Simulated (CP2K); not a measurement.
**C2H6ClGeN (SMILES [H]/N=[C](/Cl)[GeH2][CH3]): a chain of runs**

Aim: a geometry optimisation (GFN2-xTB), then a geometry optimisation (GFN2-xTB), then a structure relaxation (GFN2-xTB), then a structure relaxation (GFN2-xTB), then a geometry optimisation (GFN2-xTB), then a structure relaxation (GFN2-xTB) of C2H6ClGeN. 

The results are computed with CP2K 2026.2.

3 further runs of the same task are left out: 1 that didn't finish, 2 set aside as unsound or not needed.

## (1) Starting point

C2H6ClGeN has 11 atoms, charge 0, and is taken as a singlet. SMILES: `[H]/N=[C](/Cl)[GeH2][CH3]`. The run starts from this shape.

Bond lengths: C1–Ge2 1.877 Å, Ge2–C3 1.904 Å, C3–N4 1.130 Å, C3–Cl5 1.783 Å, C1–H6 1.163 Å, C1–H7 1.119 Å, C1–H8 1.095 Å, Ge2–H9 1.517 Å, Ge2–H10 1.554 Å, N4–H11 1.116 Å. Some angles: C1–Ge2–C3 108.9°, Ge2–C3–N4 125.4°, Ge2–C3–Cl5 118.9°, N4–C3–Cl5 115.6°, C1–Ge2–H9 110.1°, C1–Ge2–H10 109.3°, C3–Ge2–H9 108.7°, C3–Ge2–H10 108.9°, Ge2–C1–H6 111.9°, Ge2–C1–H7 111.6°.

## (2) A structure relaxation at GFN2-xTB (held atoms (4, 3), held value 1.1304 angstrom, restraint k 0.5 a.u.) (run 1)

File molecule.pdb:

```
HETATM    1 C    MOL A   1      -1.357   0.175  -0.713  1.00  0.00           C
HETATM    2 Ge   MOL A   1       0.282  -0.654  -0.325  1.00  0.00          GE
HETATM    3 C    MOL A   1       1.215   0.394   0.962  1.00  0.00           C
HETATM    4 N    MOL A   1       0.862   0.605   2.014  1.00  0.00           N
HETATM    5 Cl   MOL A   1       2.827   1.033   0.549  1.00  0.00          CL
HETATM    6 H    MOL A   1      -1.211   1.251  -1.130  1.00  0.00           H
HETATM    7 H    MOL A   1      -1.982   0.302   0.206  1.00  0.00           H
HETATM    8 H    MOL A   1      -1.921  -0.361  -1.484  1.00  0.00           H
HETATM    9 H    MOL A   1       1.129  -0.750  -1.580  1.00  0.00           H
HETATM   10 H    MOL A   1       0.017  -2.064   0.272  1.00  0.00           H
HETATM   11 H    MOL A   1      -0.147   0.225   2.302  1.00  0.00           H
END
```

File job.inp:

```
&force_eval
  method Quickstep
  &dft
    charge 0
    multiplicity 1
    &qs
      method XTB
      eps_default 1.0E-10
      &xtb
        gfn_type TBLITE
        &tblite
          method GFN2
        &end tblite
        check_atomic_charges F
      &end xtb
    &end qs
    ! cluster boundary conditions
    &poisson
      periodic NONE
      poisson_solver ANALYTIC
    &end poisson
    &scf
      scf_guess ATOMIC
      eps_scf 1.0E-07
      max_scf 150
      added_mos 8
      &diagonalization
        algorithm STANDARD
      &end diagonalization
      &mixing
        method DIRECT_P_MIXING
        alpha 0.4
      &end mixing
      &smear ON
        method FERMI_DIRAC
        electronic_temperature [K] 300
      &end smear
    &end scf
    ! extra output
    &print
      &moments
        periodic F
        reference COM
        max_moment 1
      &end moments
      &mulliken OFF
      &end mulliken
      &hirshfeld OFF
      &end hirshfeld
    &end print
  &end dft
  ! structure
  &subsys
    &cell
      abc [angstrom] 20.8 19.3 19.9
      periodic NONE
    &end cell
    &topology
      coord_file_name molecule.pdb
      coord_file_format PDB
      conn_file_format OFF
      &center_coordinates
      &end center_coordinates
    &end topology
    &colvar
      &distance
        atoms 4 3
      &end distance
    &end colvar
  &end subsys
&end force_eval
&motion
  &geo_opt
    optimizer BFGS
    max_iter 100
    max_force 0.001
    rms_force 6.7E-04
  &end geo_opt
  &constraint
    &collective
      colvar 1
      intermolecular T
      target [angstrom] 1.1304
      &restraint
        k 0.5
      &end restraint
    &end collective
  &end constraint
  &print
    &trajectory
      &each
        geo_opt 1
      &end each
    &end trajectory
    &forces ON
      &each
        geo_opt 1
      &end each
    &end forces
    &restart OFF
    &end restart
    &restart_history OFF
    &end restart_history
  &end print
&end motion
&global
  project job
  run_type GEO_OPT
  print_level LOW
&end global
```

Started as:

```bash
$ OMP_NUM_THREADS=1 cp2k.psmp -i job.inp -o job.out
```

Standard output:

```text
CP2K| version string:                                       CP2K version 2026.2
 CP2K| Input file name                                                   job.inp

 GLOBAL| Basis set file name                                           BASIS_SET
 GLOBAL| Potential file name                                           POTENTIAL
 GLOBAL| Coordinate file name                                       molecule.pdb
 GLOBAL| Method name                                                        CP2K
 GLOBAL| Project name                                                        job
 GLOBAL| Run type                                                        GEO_OPT
 GLOBAL| FFT library                                                       FFTW3
 GLOBAL| Diagonalization library                                       ScaLAPACK
 GLOBAL| Global print level                                                  LOW
 GLOBAL| Total number of message passing processes                             1
 GLOBAL| Number of threads for this process                                    1
 GLOBAL| CPU model name                                                  UNKNOWN

          ----------------------------------------------------------------------
 COLVARS| COLVAR INPUT INDEX:        1
 COLVARS| BOND          >>> ATOMS:                                     4       3
          ----------------------------------------------------------------------
 RESTRAINT| Active restraint on COLLECTIVE section Nr.     1. K [a.u.]= 0.500000

                  #####   #####        #     #   #     #       #
                 #     # #     #      #    ##### #     #   # #####  ####
                 #     # #           #       #   ###   #       #   #    #
                 #     #  #####     #        #   #  #  #   #   #   ######
                 #   # #       #   #         #   #   # #   #   #   #
                 #    #  #     #  #          #   #  #  # # #   #    #   #
                  #### #  #####  #           #   ###   ##  #   #     ###

                                   GFN2-xTB
                                 Version 0.0

 TOTAL NUMBERS AND MAXIMUM NUMBERS

  Total number of            - Atomic kinds:                                   5
                             - Atoms:                                         11
                             - Shell sets:                                    18
                             - Shells:                                        18
                             - Primitive Cartesian functions:                 64
                             - Cartesian basis functions:                     38
                             - Spherical basis functions:                     36

  Maximum angular momentum of the orbital basis functions:                     2

 SCF PARAMETERS         Density guess:                                    ATOMIC
                        --------------------------------------------------------
                        max_scf:                                             150
                        max_scf_history:                                       0
                        max_diis:                                              4
                        --------------------------------------------------------
                        eps_scf:                                        1.00E-07
                        eps_scf_history:                                0.00E+00
                        eps_diis:                                       1.00E-01
                        eps_eigval:                                     1.00E-05
                        --------------------------------------------------------
                        level_shift [a.u.]:                             0.000000
                        added MOs                                        21    0
                        --------------------------------------------------------
                        Mixing method:                           DIRECT_P_MIXING
                        --------------------------------------------------------
                        Smear method:                                FERMI_DIRAC
                        Electronic temperature [K]:                        300.0
                        Electronic temperature [a.u.]:                  9.50E-04
                        Accuracy threshold:                             1.00E-10
                        --------------------------------------------------------
                        No outer SCF

 BFGS| Use rational function optimization for step estimation:                NO
 BFGS| Use model Hessian for initial guess:                                  YES
 BFGS| Restart Hessian:                                                       NO
 BFGS| Trust radius:                                                       0.472

 *******************************************************************************
 ***                     STARTING GEOMETRY OPTIMIZATION                      ***
 ***                                   BFGS                                  ***
 *******************************************************************************

 Extrapolation method: initial_guess

 Number of electrons:                                                         30
 Number of occupied orbitals:                                                 15
 Number of molecular orbitals:                                                36

 Number of orbital functions:                                                 36
 Number of independent orbital functions:                                     36

 SCF WAVEFUNCTION OPTIMIZATION

  Step     Update method      Time    Convergence         Total energy    Change
[... 88 lines left out ...]
  *** SCF run converged in    18 steps ***
[... 38 lines left out ...]
 OPT| Convergence limit for RMS step size                           0.0015000000
[... 61 lines left out ...]
 TB_DIPOLE| Ref. Point [Bohr]      20.44053271      19.01914910      18.39712131
[... 74 lines left out ...]
  Self-consistent dispersion energy:                           -0.00714346082690
[... 41 lines left out ...]
 OPT| Convergence limit for RMS gradient                            0.0006700000
[... 62 lines left out ...]
 OPT| Total energy [hartree]                                      -16.6799600542
[... 71 lines left out ...]
  Total energy:                                               -16.68617274847991
[... 75 lines left out ...]
  Core Hamiltonian energy:                                    -16.87712379141568
[... 37 lines left out ...]
 OPT| RMS step size is converged                                              NO
[... 60 lines left out ...]
 TB_DIPOLE| Moment [a.u.]          -0.97760545      -0.42184785      -0.36396679
[... 74 lines left out ...]
  Non-self consistent dispersion energy:                        0.00001543420636
[... 41 lines left out ...]
 OPT| RMS gradient is converged                                               NO
[... 71 lines left out ...]
 OPT| Convergence limit for maximum step size                       0.0030000000
[... 59 lines left out ...]
  Total energy (extrapolated to T->0):                        -16.68627431142759
[... 75 lines left out ...]
  Repulsive potential energy:                                   0.17595491121135
[... 39 lines left out ...]
 OPT| Convergence limit for maximum gradient                        0.0010000000
[... 58 lines left out ...]
 TB_DIPOLE| Moment [Debye]         -2.50232538      -1.11958627      -0.82303234
[... 75 lines left out ...]
  Electronic entropic energy:                                  -0.00000000000000
[... 58 lines left out ...]
  Step     Update method      Time    Convergence         Total energy    Change
[... 52 lines left out ...]
 OPT| Maximum step size is converged                                          NO
[... 68 lines left out ...]
 OPT| Convergence limit for RMS gradient                            0.0006700000
[... 62 lines left out ...]
 OPT| Total energy [hartree]                                      -16.6831665599
[... 70 lines left out ...]
  Total energy:                                               -16.68852130463884
[... 72 lines left out ...]
  Core Hamiltonian energy:                                    -16.88029063739424
[... 37 lines left out ...]
 OPT| RMS step size is converged                                              NO
[... 59 lines left out ...]
 TB_DIPOLE| Moment [a.u.]          -0.71854902      -0.65835796      -0.23704723
[... 72 lines left out ...]
  Non-self consistent dispersion energy:                        0.00001501577561
[... 41 lines left out ...]
 OPT| RMS gradient is converged                                              YES
[... 69 lines left out ...]
 OPT| Convergence limit for maximum step size                       0.0030000000
[... 60 lines left out ...]
  Total energy (extrapolated to T->0):                        -16.68850333297253
[... 74 lines left out ...]
  Repulsive potential energy:                                   0.17605940105413
[... 39 lines left out ...]
 OPT| Convergence limit for maximum gradient                        0.0010000000
[... 55 lines left out ...]
 TB_DIPOLE| Moment [Debye]         -1.84386200      -1.67025990      -0.60796672
[... 74 lines left out ...]
  Electronic entropic energy:                                  -0.00000000000000
[... 58 lines left out ...]
  Step     Update method      Time    Convergence         Total energy    Change
[... 52 lines left out ...]
 OPT| Maximum step size is converged                                          NO
[... 61 lines left out ...]
 TB_DIPOLE| Dipole type                                             non-periodic
[... 71 lines left out ...]
  Electrostatic energy:                                         0.02260896748265
[... 39 lines left out ...]
 OPT| Maximum gradient is converged                                          YES
[... 57 lines left out ...]
 TB_DIPOLE| Derivative [a.u.]       0.00000000       0.00000000       0.00000000
[... 72 lines left out ...]
  Fermi energy:                                                -0.28038124663374

  Total energy:                                               -16.68854864422634
  Total energy (extrapolated to T->0):                        -16.68854864422634

 TB_DIPOLE| Dipole type                                             non-periodic
 TB_DIPOLE| Ref. Point [Bohr]      19.87523112      19.28808622      18.51077829
 TB_DIPOLE| Moment [a.u.]          -0.71055891      -0.66333785      -0.24583378
 TB_DIPOLE| Moment [Debye]         -1.80606044      -1.68603648      -0.62484708
 TB_DIPOLE| Derivative [a.u.]       0.00000000       0.00000000       0.00000000

 ENERGY| Total FORCE_EVAL ( QS ) energy [hartree]            -16.683206711296371

 OPT| **************************************************************************
 OPT| Step number                                                             62
 OPT| Optimization method                                                   BFGS
 OPT| Total energy [hartree]                                      -16.6832067113
 OPT| Effective energy change [hartree]                            -0.0000000859
 OPT| Predicted energy change [hartree]                            -0.0000000883
 OPT| Scaling factor                                                0.0000000000
 OPT| Step size                                                     0.0016541460
 OPT| Trust radius                                                  0.4724315332
 OPT| Decrease in energy                                                     YES
 OPT| Used time [s]                                                        0.029
 OPT|
 OPT| Maximum step size                                             0.0016541460
 OPT| Convergence limit for maximum step size                       0.0030000000
 OPT| Maximum step size is converged                                         YES
 OPT|
 OPT| RMS step size                                                 0.0006190858
 OPT| Convergence limit for RMS step size                           0.0015000000
 OPT| RMS step size is converged                                             YES
 OPT|
 OPT| Maximum gradient                                              0.0000642391
 OPT| Convergence limit for maximum gradient                        0.0010000000
 OPT| Maximum gradient is converged                                          YES
 OPT|
 OPT| RMS gradient                                                  0.0000206973
 OPT| Convergence limit for RMS gradient                            0.0006700000
 OPT| RMS gradient is converged                                              YES
 OPT| **************************************************************************
 OPT| Estimated peak process memory after this step [MiB]                    141

 *******************************************************************************
 ***                    GEOMETRY OPTIMIZATION COMPLETED                      ***
 *******************************************************************************

 write_final_structure: Optimization converged, writing XYZ file gladly:
  job-FINAL-1_62.xyz

 write_final_structure: Optimization converged, writing CIF file gladly:
  job-FINAL-1_62.cif

 write_final_structure: Done!

                    Reevaluating energy at the minimum

 Extrapolation method: ASPC

 Number of electrons:                                                         30
 Number of occupied orbitals:                                                 15
 Number of molecular orbitals:                                                36

 Number of orbital functions:                                                 36
 Number of independent orbital functions:                                     36

 SCF WAVEFUNCTION OPTIMIZATION

  Step     Update method      Time    Convergence         Total energy    Change
  ------------------------------------------------------------------------------
     1 TBLite/Diag 0.40E+00    0.0     0.00000004       -16.6885486442 -1.67E+01

  *** SCF run converged in     1 steps ***

  Core Hamiltonian energy:                                    -16.88023508014668
  Repulsive potential energy:                                   0.17627434979772
  Electrostatic energy:                                         0.02260849857905
  Self-consistent dispersion energy:                           -0.00721147448260
  Non-self consistent dispersion energy:                        0.00001506202615
  Correction for halogen bonding:                               0.00000000000000
  Electronic entropic energy:                                  -0.00000000000000
  Fermi energy:                                                -0.28038124524635

  Total energy:                                               -16.68854864422636
  Total energy (extrapolated to T->0):                        -16.68854864422636

 TB_DIPOLE| Dipole type                                             non-periodic
 TB_DIPOLE| Ref. Point [Bohr]      19.87523112      19.28808622      18.51077829
 TB_DIPOLE| Moment [a.u.]          -0.71055894      -0.66333774      -0.24583376
 TB_DIPOLE| Moment [Debye]         -1.80606052      -1.68603620      -0.62484703
 TB_DIPOLE| Derivative [a.u.]       0.00000000       0.00000000       0.00000000

 ENERGY| Total FORCE_EVAL ( QS ) energy [hartree]            -16.683206711296389

 MEMORY| Estimated peak process memory [MiB]                                 141

 -------------------------------------------------------------------------------
 -                                                                             -
 -                                T I M I N G                                  -
 -                                                                             -
 -------------------------------------------------------------------------------
 SUBROUTINE                       CALLS  ASD         SELF TIME        TOTAL TIME
                                MAXIMUM       AVERAGE  MAXIMUM  AVERAGE  MAXIMUM
 CP2K                                 1  1.0    0.002    0.002    2.100    2.100
 cp_geo_opt                           1  2.0    0.000    0.000    2.094    2.094
 geoopt_bfgs                          1  3.0    0.010    0.010    2.094    2.094
 cp_eval_at                          64  4.0    0.007    0.007    2.047    2.047
 qs_forces                           63  5.0    0.005    0.005    2.032    2.032
 qs_energies                         64  6.0    0.002    0.002    1.846    1.846
 scf_env_do_scf                      64  7.0    0.002    0.002    1.514    1.514
 scf_env_do_scf_inner_loop          933  8.0    0.181    0.181    1.510    1.510
 qs_scf_new_mos                     933  9.0    0.006    0.006    0.968    0.968
 cp_dbcsr_plus_fm_fm_t             1060 10.9    0.008    0.008    0.541    0.541
 calculate_dm_sparse                997 10.0    0.003    0.003    0.513    0.513
 dbcsr_multiply_generic            1365 12.0    0.029    0.029    0.470    0.470
 rebuild_ks_matrix                  996  9.8    0.002    0.002    0.328    0.328
 build_tblite_ks_matrix             996 10.8    0.304    0.304    0.327    0.327
 qs_ks_update_qs_env                933  9.0    0.003    0.003    0.277    0.277
 -------------------------------------------------------------------------------

 -------------------------------------------------------------------------------
```

Run time: 2.3 s. Hardware: 1 thread of Arm Neoverse V2, shared host.

The path in brief:

```tsv
step	energy from the first frame kept (eV)
1	0.0000
4	-0.3247
7	-0.3439
10	-0.3506
13	-0.3528
16	-0.3551
19	-0.3569
22	-0.3589
25	-0.3651
28	-0.3180
31	-0.3886
34	-0.3983
37	-0.4030
40	-0.4070
43	-0.4098
46	-0.4116
49	-0.4120
52	-0.4122
55	-0.4126
58	-0.4129
61	-0.4130
63	-0.4130
```

After the run. Bond lengths: C1–Ge2 1.965 Å, Ge2–C3 1.991 Å, C3–N4 1.185 Å, C3–Cl5 1.748 Å, C1–H6 1.087 Å, C1–H7 1.087 Å, C1–H8 1.087 Å, Ge2–H9 1.502 Å, Ge2–H10 1.516 Å, N4–H11 1.017 Å. Some angles: C1–Ge2–C3 110.6°, Ge2–C3–N4 135.8°, Ge2–C3–Cl5 107.2°, N4–C3–Cl5 117.1°, C1–Ge2–H9 111.2°, C1–Ge2–H10 111.9°, C3–Ge2–H9 107.3°, C3–Ge2–H10 108.2°, Ge2–C1–H6 110.2°, Ge2–C1–H7 110.8°.

[end of part 1 of 3]
